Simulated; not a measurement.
# WBr3: one candidate structure, part 2 of 2

Aim: relax WBr3 from this start, TiAl3 (D0_22) type (I4/mmm, No. 139), and see where it ends.

DFT PBE, scalar-relativistic, plane waves, PAW.

## 4. Second relaxation (candidate A)

File input.yaml:

```yaml
crystal:
  lattice:
    - [-2.5051199129, 2.5051199129, 3.5494521479]
    - [2.5051199129, -2.5051199129, 3.5494521479]
    - [2.5051199129, 2.5051199129, -3.5494521479]
  atoms:
    - { symbol: W, position: [0.0, 0.0, 0.0], spin: 2.89 }
    - { symbol: Br, position: [0.5, 0.5, 0.0] }
    - { symbol: Br, position: [0.25, 0.75, 0.5] }
    - { symbol: Br, position: [0.75, 0.25, 0.5] }
basis:
  ecutwfc: 420
kpoints:
  mp_grid: { grid: [14, 14, 14] }
hamiltonian:
  xc: pbe
scf:
  occupations: { method: gaussian, width: 0.1 }
output:
  forces: true
  stress: true
  eigenvalues: true
  populations: true
magnetization:
  spin_polarized: true
relax:
  adjacent_minimum: "off"
  f_tol: 0.01
  max_steps: 80
  cell: { stress_tol: 0.05 }
```

Started as:

```sh
$ dft run input.yaml --threads 1 --pin off --max-ram 2560MiB --backend cpu --events-out ev --progress --plain --runs-dir out
```

What it wrote, shortened:

```text
Warning: RAYON_NUM_THREADS=1 ignored (pool sized by the plan → 1); use --threads N
[...]
Pseudopotentials: kind: paw
Pseudopotential: W, paw, valence charge 14, recommended cutoff 420 eV (normal), W.paw
Pseudopotential: Br, paw, valence charge 7, recommended cutoff 420 eV (normal), Br.paw
Functional definition: PBE
[...]
Crystal: 4 atoms, lattice volume = 89.100 Å³
Basis set: ecut = 420 eV, 1807 PW (Γ), exchange–correlation on 72×72×72 points (8 copies of the dense FFT grid, shifted against one another)
Bands: 23, of which v1, the nominal top of the filled ones, is band 18 counted from 1 (17 counted from 0)
Symmetry: 16 space group operations
Space group: I4/mmm (ITA 139), of the structure as read, at distance tolerance 4.5e-5 Å
Magnetic group: BNS 139.531 (UNI 1191), of the structure as read, at distance tolerance 4.5e-5 Å
k-points: 244 of 2744
[...]
Starting moments: Σ|m| = 2.89 μB on 1 of 4 sites
[...]
  P = ⅓ Tr σ = 0.0227 GPa (0.227 kbar)
--- Band table (eV; the first three rows and the last of 488) ---
[... band rows left out ...]
[...]
--- Relaxed structure (1 steps of the walk, 1 accepted, 1 SCFs on fresh bases) ---
  F+E_penalty+E_count = -18730.17750697 eV   max|allowed force component| = 2.949e-17 eV/Å   (the final SCF, on the basis selected at the relaxed cell)
  cell:  # Å, volume = 89.1001 Å³
    - [-2.5051199129, 2.5051199129, 3.5494521479]
    - [2.5051199129, -2.5051199129, 3.5494521479]
    - [2.5051199129, 2.5051199129, -3.5494521479]
  atoms:
    - { symbol: W, position: [0.0, 0.0, 0.0] }
    - { symbol: Br, position: [0.5, 0.5, 0.0] }
    - { symbol: Br, position: [0.24999999999999994, 0.7500000000000001, 0.5000000000000001] }
    - { symbol: Br, position: [0.7500000000000001, 0.24999999999999994, 0.5000000000000001] }
--- Löwdin populations: 4 sites ---
  site symbol       q [e]    m [muB]
     0      W     13.2185     3.1680
     1     Br      7.3782     0.0186
     2     Br      7.0780    -0.1140
     3     Br      7.0780    -0.1140
  spilling = 0.007063 (of n_electrons = 35.000000)
```

Wall time 1.7 min (1 thread of Intel Xeon Platinum 8488C (Sapphire Rapids), shared host); peak memory 0.98 GiB.

Step by step:

| step | E - E(step 1) (eV/cell) | largest force component (eV/Å) | pressure (GPa) | volume (Å³) |
| --- | --- | --- | --- | --- |
| 1 | 0.0000 | 0.0000 | 0.02 | 89.10 |
| 2 | 0.0000 | 0.0000 | 0.02 | 89.10 |

Step 1 is the start. Step 2 repeats the geometry before it on a plane-wave basis chosen anew for that cell, so its energy need not be comparable with the rows above.

Lengths and angles in the start's conventional setting:

|  | before | after | change |
| --- | --- | --- | --- |
| a (Å) | 7.086 | 7.086 | 0.0 % |
| b (Å) | 7.086 | 7.086 | 0.0 % |
| c (Å) | 7.099 | 7.099 | 0.0 % |
| volume (Å³/atom) | 22.28 | 22.28 | 0.0 % |
| shortest distance (Å) | 3.070 | 3.070 | 0.0 % |
| space group (0.01 Å) | Fm-3m | Fm-3m | same |

Site by site:

```
atom  moment in the atom's sphere (μB)  Löwdin electrons
  W1                              2.62             13.22
 Br2                              0.02              7.38
 Br3                             -0.10              7.08
 Br4                             -0.10              7.08
```

The Löwdin counts miss 0.25 of the 35 electrons, which the atomic orbitals do not span, so they are no charges.

## 5. Changing settings: starting moments

File input.yaml:

```yaml
crystal:
  lattice:
    - [-2.5051199129, 2.5051199129, 3.5494521479]
    - [2.5051199129, -2.5051199129, 3.5494521479]
    - [2.5051199129, 2.5051199129, -3.5494521479]
  atoms:
    - { symbol: W, position: [0.0, 0.0, 0.0], spin: -1.0 }
    - { symbol: Br, position: [0.5, 0.5, 0.0], spin: -1.0 }
    - { symbol: Br, position: [0.25, 0.75, 0.5], spin: -0.5 }
    - { symbol: Br, position: [0.75, 0.25, 0.5], spin: 0.5 }
basis:
  ecutwfc: 420
kpoints:
  mp_grid: { grid: [14, 14, 14] }
hamiltonian:
  xc: pbe
scf:
  occupations: { method: gaussian, width: 0.1 }
output:
  forces: true
  eigenvalues: true
  stress: true
magnetization:
  spin_polarized: true
relax:
  adjacent_minimum: "off"
  f_tol: 0.01
  max_steps: 80
  cell: { stress_tol: 0.05 }
```

Started as:

```sh
$ dft run input.yaml --threads 1 --pin off --max-ram 2560MiB --backend cpu --events-out ev --progress --plain --runs-dir out
```

What it wrote:

```text
Warning: RAYON_NUM_THREADS=1 ignored (pool sized by the plan → 1); use --threads N
Engine: dft, x86_64-unknown-linux-gnu
Pseudopotentials: kind: paw
Pseudopotential: W, paw, valence charge 14, recommended cutoff 420 eV (normal), W.paw
Pseudopotential: Br, paw, valence charge 7, recommended cutoff 420 eV (normal), Br.paw
Functional definition: PBE
  parameter kappa = 0.804
  parameter beta = 0.06672455060314922
  exchange = pbe_x(kappa = kappa, mu = beta*pi^2/3)
  correlation = pbe_c(beta = beta)
Crystal: 4 atoms, lattice volume = 89.100 Å³
Basis set: ecut = 420 eV, 1807 PW (Γ), exchange–correlation on 72×72×72 points (8 copies of the dense FFT grid, shifted against one another)
Bands: 23, of which v1, the nominal top of the filled ones, is band 18 counted from 1 (17 counted from 0)
Symmetry: 8 space group operations
Space group: I-4m2 (ITA 119), of the structure as read, at distance tolerance 4.5e-5 Å
Magnetic group: BNS 119.315 (UNI 975), of the structure as read, at distance tolerance 4.5e-5 Å
k-points: 244 of 2744 (time reversal used)
Non-local potential: W, projectors of the file, l = 0: 3, l = 1: 2, l = 2: 2, l = 3: 1
Non-local potential: Br, projectors of the file, l = 0: 2, l = 1: 2, l = 2: 2
PAW form: soft (Blöchl's): semilocal exchange-correlation on the pseudo side does not see the compensation charge
PAW one-centre angular grid: W, 590 points (default); XC on 64 Gauss nodes
PAW one-centre angular grid: Br, 110 points (default); XC on 64 Gauss nodes
Initial density: superposition of atomic densities (chi_scale 0.1, normalization cell, long waves kept (reshape's long-wave potential 0.00 eV rms))
Starting moments: Σ|m| = 3 μB on 4 of 4 sites
Initial wavefunctions: pseudopotential atomic-orbital guess
Functional: x = pbe(κ = 0.804, μ = 0.2195149727645171), c = pbe(β = 0.06672455060314922)
iter 1 solved again at ethr=1.32e-3 eV; its pass at ethr=3.10e-3 eV (dr2=4.62e-1 eV) is discarded
SCF iter   1: F=—  HF=-18729.001002 eV  |F-HF|=—  |Δ(HF+E_count)|=         —  Δρ=2.19e-2 (↑1.61e-2 ↓2.19e-2)  dr2=4.60e-1  dr2_m=1.37e-1  M=-1.481 μB ∫|m|=1.705 μB  β_m=0.30  ethr=1.32e-3  ⟨swp⟩=1.0  Hψ=73239  notcnv=0
Mixer restart at iter 1: flushing history
preconditioner: auto → Kerker (q_TF=auto, 2.335 Å⁻¹)  [metal: Δε(μ)=0.001 eV  Ē_g=7.866 eV  σ=0.100 eV  W_gap=0.00  n_scr=14 (ndim 8)  ℏωp=20.4 eV  f_vac=0.000  D(μ)=6.40/eV (n_scr^D=64)]
spin=Collinear: Kerker preconditioning applied to the charge; magnetization (m = ρ↑ − ρ↓) channel mixes plain (no charge-response kernel on spin).
SCF iter   2: F=—  HF=-18729.288912 eV  |F-HF|=—  |Δ(HF+E_count)|=   2.88e-1  Δρ=1.75e-2 (↑1.27e-2 ↓1.75e-2)  dr2=2.69e-1  dr2_m=9.22e-2  M=-1.524 μB ∫|m|=1.707 μB  β_m=0.64  ethr=1.31e-3  ⟨swp⟩=1.0  Hψ=11242  notcnv=0
SCF iter   3: F=—  HF=-18730.425424 eV  |F-HF|=—  |Δ(HF+E_count)|=         —  Δρ=2.67e-2 (↑2.67e-2 ↓2.50e-2)  dr2=8.24e-2  dr2_m=5.11e-1  M=-2.989 μB ∫|m|=3.164 μB  β_m=1.00  ethr=7.69e-4  ⟨swp⟩=2.9  Hψ=21488  notcnv=0  defer=84
Mixer restart at iter 3: flushing history
SCF iter   4: F=—  HF=-18730.173735 eV  |F-HF|=—  |Δ(HF+E_count)|=   2.52e-1  Δρ=3.96e-3 (↑3.96e-3 ↓1.61e-3)  dr2=2.88e-2  dr2_m=4.90e-3  M=-3.000 μB ∫|m|=3.330 μB  β_m=0.65  ethr=1.43e-4  ⟨swp⟩=2.4  Hψ=25158  notcnv=0  defer=172
SCF iter   5: F=—  HF=-18730.174667 eV  |F-HF|=—  |Δ(HF+E_count)|=   9.32e-4  Δρ=2.14e-3 (↑2.14e-3 ↓1.21e-3)  dr2=7.64e-3  dr2_m=1.64e-3  M=-3.000 μB ∫|m|=3.364 μB  β_m=0.82  ethr=8.23e-5  ⟨swp⟩=1.6  Hψ=12916  notcnv=0  defer=172
SCF iter   6: F=—  HF=-18730.176718 eV  |F-HF|=—  |Δ(HF+E_count)|=   2.05e-3  Δρ=6.74e-4 (↑3.13e-4 ↓6.74e-4)  dr2=1.49e-3  dr2_m=3.80e-5  M=-3.000 μB ∫|m|=3.409 μB  β_m=0.91  ethr=2.18e-5  ⟨swp⟩=2.0  Hψ=16635  notcnv=0  defer=177
SCF iter   7: F=—  HF=-18730.177466 eV  |F-HF|=—  |Δ(HF+E_count)|=   7.48e-4  Δρ=1.39e-4 (↑1.39e-4 ↓1.05e-4)  dr2=3.39e-5  dr2_m=6.18e-6  M=-3.000 μB ∫|m|=3.408 μB  β_m=0.96  ethr=4.27e-6  ⟨swp⟩=2.1  Hψ=17509  notcnv=0  defer=177
SCF iter   8: F=—  HF=-18730.177503 eV  |F-HF|=—  |Δ(HF+E_count)|=   3.64e-5  Δρ=3.93e-5 (↑3.93e-5 ↓2.74e-5)  dr2=2.96e-6  dr2_m=3.97e-7  M=-3.000 μB ∫|m|=3.410 μB  β_m=0.98  ethr=9.69e-8  ⟨swp⟩=2.3  Hψ=18503  notcnv=0  defer=177
SCF iter   9: F=—  HF=-18730.177507 eV  |F-HF|=—  |Δ(HF+E_count)|=   4.19e-6  Δρ=9.95e-6 (↑9.95e-6 ↓6.75e-6)  dr2=2.57e-7  dr2_m=1.54e-8  M=-3.000 μB ∫|m|=3.411 μB  β_m=0.99  ethr=8.45e-9  ⟨swp⟩=2.1  Hψ=18038  notcnv=0  defer=177
SCF iter  10: F=—  HF=-18730.177507 eV  |F-HF|=—  |Δ(HF+E_count)|=   2.60e-7  Δρ=2.24e-6 (↑1.97e-6 ↓2.24e-6)  dr2=2.38e-8  dr2_m=6.14e-10  M=-3.000 μB ∫|m|=3.411 μB  β_m=0.99  ethr=7.34e-10  ⟨swp⟩=2.0  Hψ=16878  notcnv=0  defer=177
SCF iter  11: F=-18730.177507 eV  HF=-18730.177507 eV  |F-HF|=1.74e-9  |Δ(HF+E_count)|=   3.81e-9  Δρ=8.18e-7 (↑5.71e-7 ↓8.18e-7)  dr2=2.55e-9  dr2_m=4.40e-11  M=-3.000 μB ∫|m|=3.411 μB  ethr=6.80e-11  ⟨swp⟩=5.0  Hψ=43023  notcnv=0
the search or the solves at the SCF's close seem to have found levels that the self-consistency loop had missed (the run counts 1). By its estimate they hold under 1e-12 electrons; where the run keeps them, the occupations were computed again with them
SCF 1 converged in 11 iterations: F = -18730.177507 eV  dr2 = 2.55e-9
relax step   1: F+E_penalty+E_count = -18730.17750697 eV  Δ(F+E_penalty+E_count) = +0.000e0 eV  max|allowed force component| = 5.551e-17 eV/Å  Δτ_max = 0.0000 Å  P = +0.023 GPa  Ω = 89.100 Å³  (11 SCF iters, dr2 threshold 1.00e-7 eV, accepted)
Initial density: handed on by an earlier stage of this run
Starting moments: Σ|m| = 3 μB on 4 of 4 sites; this step starts from the density that it was given
Initial wavefunctions: pseudopotential atomic-orbital guess (no wavefunctions were taken with the density)
iter 1 solved again at ethr=1.94e-8 eV; its pass at ethr=3.10e-3 eV (dr2=6.79e-6 eV) is discarded
SCF iter   1: F=—  HF=-18730.177506 eV  |F-HF|=—  |Δ(HF+E_count)|=         —  Δρ=5.56e-7 (↑4.40e-7 ↓5.56e-7)  dr2=6.64e-10  dr2_m=2.68e-11  M=-3.000 μB ∫|m|=3.411 μB  β_m=0.65  ethr=1.94e-8  ⟨swp⟩=4.6  Hψ=102419  notcnv=0
preconditioner: auto → Kerker (q_TF=auto, 1.942 Å⁻¹)  [metal: Δε(μ)=0.001 eV  Ē_g=8.134 eV  σ=0.100 eV  W_gap=0.00  n_scr=14 (ndim 8)  ℏωp=20.4 eV  f_vac=0.000  D(μ)=2.33/eV (n_scr^D=14)]
spin=Collinear: Kerker preconditioning applied to the charge; magnetization (m = ρ↑ − ρ↓) channel mixes plain (no charge-response kernel on spin).
SCF iter   2: F=—  HF=-18730.177507 eV  |F-HF|=—  |Δ(HF+E_count)|=   8.00e-7  Δρ=2.74e-7 (↑2.22e-7 ↓2.74e-7)  dr2=2.41e-10  dr2_m=7.06e-12  M=-3.000 μB ∫|m|=3.411 μB  β_m=0.65  ethr=1.90e-12  ⟨swp⟩=4.2  Hψ=29726  notcnv=0
SCF iter   3: F=—  HF=-18730.177507 eV  |F-HF|=—  |Δ(HF+E_count)|=  3.17e-10  Δρ=7.83e-8 (↑6.74e-8 ↓7.83e-8)  dr2=3.40e-11  dr2_m=5.24e-13  M=-3.000 μB ∫|m|=3.411 μB  β_m=0.74  ethr=1.00e-12  ⟨swp⟩=2.1  Hψ=16635  notcnv=0
SCF iter   4: F=-18730.177507 eV  HF=-18730.177507 eV  |F-HF|=0.00e0  |Δ(HF+E_count)|=  1.09e-11  Δρ=5.43e-8 (↑3.73e-8 ↓5.43e-8)  dr2=9.32e-12  dr2_m=1.94e-13  M=-3.000 μB ∫|m|=3.411 μB  ethr=1.00e-12  ⟨swp⟩=4.6  Hψ=45553  notcnv=0
SCF 2 converged in 4 iterations: F = -18730.177507 eV  dr2 = 9.32e-12
relax step   2: F+E_penalty+E_count = -18730.17750697 eV  Δ(F+E_penalty+E_count) = -1.521e-9 eV  max|allowed force component| = 5.551e-17 eV/Å  Δτ_max = 0.0000 Å  P = +0.023 GPa  Ω = 89.100 Å³  stress off target by 4.48e-2 GPa  SCF on the basis re-selected at this cell (its energy is not comparable with the rows above)  (4 SCF iters)
basis re-selected at this cell: Δ(F+E_penalty+E_count) = -1.521e-9 eV, ΔP = +0.000 GPa vs the last step (what re-selecting the basis moved, of the pressure what is left beyond the Pulay correction that the steps carried, after the strain that the cell walked since its last selection, with what the two solves' SCF thresholds leave and, on support functions, any second-order correction that the steps lacked; it is no measure of the basis error at this ecutwfc). This SCF's stress stands 4.48e-2 GPa from its target on what of the cell is left free (relax.cell.stress_tol is 5.00e-2 GPa) and its largest allowed force component is 5.55e-17 eV/Å (relax.f_tol is 1.00e-2 eV/Å): within both
SCF converged after 4 iterations
Magnetization: -3.0000 μB (16.0000 up, 19.0000 down)
Absolute magnetization: 3.4101 μB (∫|ρ↑−ρ↓|, with the PAW one-centre terms)
Spin contamination: 0.1262 ħ² per cell (⟨S²⟩ above its minimum at these occupations)
Per-site moments (μB) at R_I (Å): [(-2.623657525597591, 1.2664004226146903), (-0.01926769048322668, 1.2664004226146903), (0.09558126912957045, 1.2664004226146903), (0.09558130089337324, 1.2664004226146903)]
Free energy (F): -18730.177507 eV
Harris-Foulkes:  -18730.177507 eV  (|F-HF|=0.00e0)
Internal energy: -18730.165881 eV  (E = F + TS)
E sigma→0 (E₀):  -18730.171694 eV
Entropy (-TS):   -0.011626 eV (-2.907 meV/atom)
Fermi energy:    9.679601 eV
--- Per-component energies (eV) ---
  E_band       = -207.940555
  E_kinetic    = 845.684756
  E_local      = -1498.384535  (includes V_loc(G=0)·N_el)
  E_nonlocal   = 216.145978
  E_hartree    = 466.870160
  E_xc         = -1054.610490
  E_vxc        = -542.484282  (∫ρ·V_xc dr)
  E_paw        = -15304.717608  (= ΣΔE_a)
  E_vpaw       = -162.642800  (= ΣTr[D̂ρ^β])
  E_aug_tail   = -0.000046  (compensation charges beyond the density's cutoff)
  E_ewald      = -2401.154097
  E_smearing   = -0.011626  (= −TS)
  E_closure    = -0.000000  (closes the sum)
  Σ components = -18730.177507   (vs F -18730.177507, Δ=0.00e0)
--- Forces (eV/Å), atoms counted from 1 ---
  atom   1  W      0.00000000     0.00000000    -0.00000000
  atom   2  Br    -0.00000000     0.00000000    -0.00000000
  atom   3  Br    -0.00000000     0.00000000    -0.00000000
  atom   4  Br     0.00000000     0.00000000    -0.00000000
  max |Σ_I F_I| component: 1.39e-17 eV/Å
--- Stress (GPa, compression-positive) ---
        0.044848       0.000000      -0.000000
        0.000000       0.044848       0.000000
       -0.000000       0.000000      -0.021501
  P = ⅓ Tr σ = 0.0227 GPa (0.227 kbar)
--- Band table (eV; the first three rows and the last of 488) ---
  k-point 0 ↑: bands = ["-64.5223", "-28.4777", "-28.4759", "-28.4759", "-7.4134", "-5.7270", "-4.1222", "4.3349", "4.3349", "4.3422", "5.5089", "5.5233", "5.5233", "7.8186", "7.8186", "7.8197", "9.9241", "9.9283", "10.6087", "11.8380", "11.8380", "11.8455", "16.6955"]
  k-point 1 ↑: bands = ["-64.5223", "-28.4777", "-28.4760", "-28.4759", "-7.3801", "-5.7474", "-4.1560", "4.2357", "4.2428", "4.4395", "5.4549", "5.6413", "5.6564", "7.5665", "7.8091", "7.8101", "9.9507", "10.0879", "10.9282", "11.8117", "11.8514", "11.8579", "16.0864"]
  k-point 2 ↑: bands = ["-64.5223", "-28.4778", "-28.4762", "-28.4760", "-7.2826", "-5.8035", "-4.2553", "4.0299", "4.0364", "4.7443", "5.2592", "5.9303", "5.9473", "7.0966", "7.8032", "7.8040", "10.0243", "10.4902", "11.6249", "11.7264", "11.8689", "11.8731", "15.1690"]
  k-point 243 ↓: bands = ["-65.7421", "-30.1291", "-30.1271", "-30.1271", "-6.3662", "-6.0031", "-5.1170", "3.3905", "3.3905", "3.5289", "6.1916", "6.1916", "7.0167", "7.3969", "8.0424", "8.1704", "8.6757", "8.8985", "8.8985", "9.6499", "9.6499", "11.4287", "15.6577"]
--- Relaxed structure (1 steps of the walk, 1 accepted, 1 SCFs on fresh bases) ---
  F+E_penalty+E_count = -18730.17750697 eV   max|allowed force component| = 5.551e-17 eV/Å   (the final SCF, on the basis selected at the relaxed cell)
  cell:  # Å, volume = 89.1001 Å³
    - [-2.5051199129, 2.5051199129, 3.5494521479]
    - [2.5051199129, -2.5051199129, 3.5494521479]
    - [2.5051199129, 2.5051199129, -3.5494521479]
  atoms:
    - { symbol: W, position: [0.0, 0.0, 0.0] }
    - { symbol: Br, position: [0.5, 0.5, 0.0] }
    - { symbol: Br, position: [0.24999999999999994, 0.7500000000000001, 0.5000000000000001] }
    - { symbol: Br, position: [0.7500000000000001, 0.24999999999999994, 0.5000000000000001] }
```

Run time: 3.1 min. Hardware: 1 thread of Intel Xeon Platinum 8488C (Sapphire Rapids), shared host; peak memory 1 GiB.

```
    run     ending  energy change  pressure (GPa)  gap (eV)  abs. moment (μB)  force (eV/Å)  cycles     time
 step 4  converged              0             0.0      0.00              3.41          0.00       -  1.7 min
variant  converged   0.0 meV/atom             0.0      0.00              3.41          0.00       -  3.1 min
```

The changed input (spin start) leaves the energy the same to the digits printed. Cost: 3.1 min against 1.7 min.

## 6. Results

What follows sums up all 2 parts. Changes of volume or cell count from the first structure of part 1.

Formation energies count from the elements, computed with the same settings in runs not shown here.

Rows marked E are candidates relaxed earlier by the same steps.

```
candidate                                 start  space group at the end  atoms  volume (Å³/atom)  energy above the lowest (meV/atom)  gap on the mesh (eV)  formation energy (eV/atom)  largest moment (μB)
       E1     BiF3 (D0_3) type (Fm-3m, No. 225)                   Fm-3m      4             22.28                                 0.0                  0.00                      +1.049                 2.62
        A  TiAl3 (D0_22) type (I4/mmm, No. 139)                   Fm-3m      4             22.28                                 0.3                  0.00                      +1.049                 2.62
```

**Reading.** E1 and A end within 0.3 meV/atom of each other in the same space group, most likely the same structure. The ranking holds among these candidates alone. Candidate A ended in another space group than at the start: I4/mmm to Fm-3m. The lowest formation energy here, +1.05 eV/atom, is positive, so the elements lie lower than the structures tried; another structure of the compound can lie lower. Spin-orbit coupling is left out for W. 
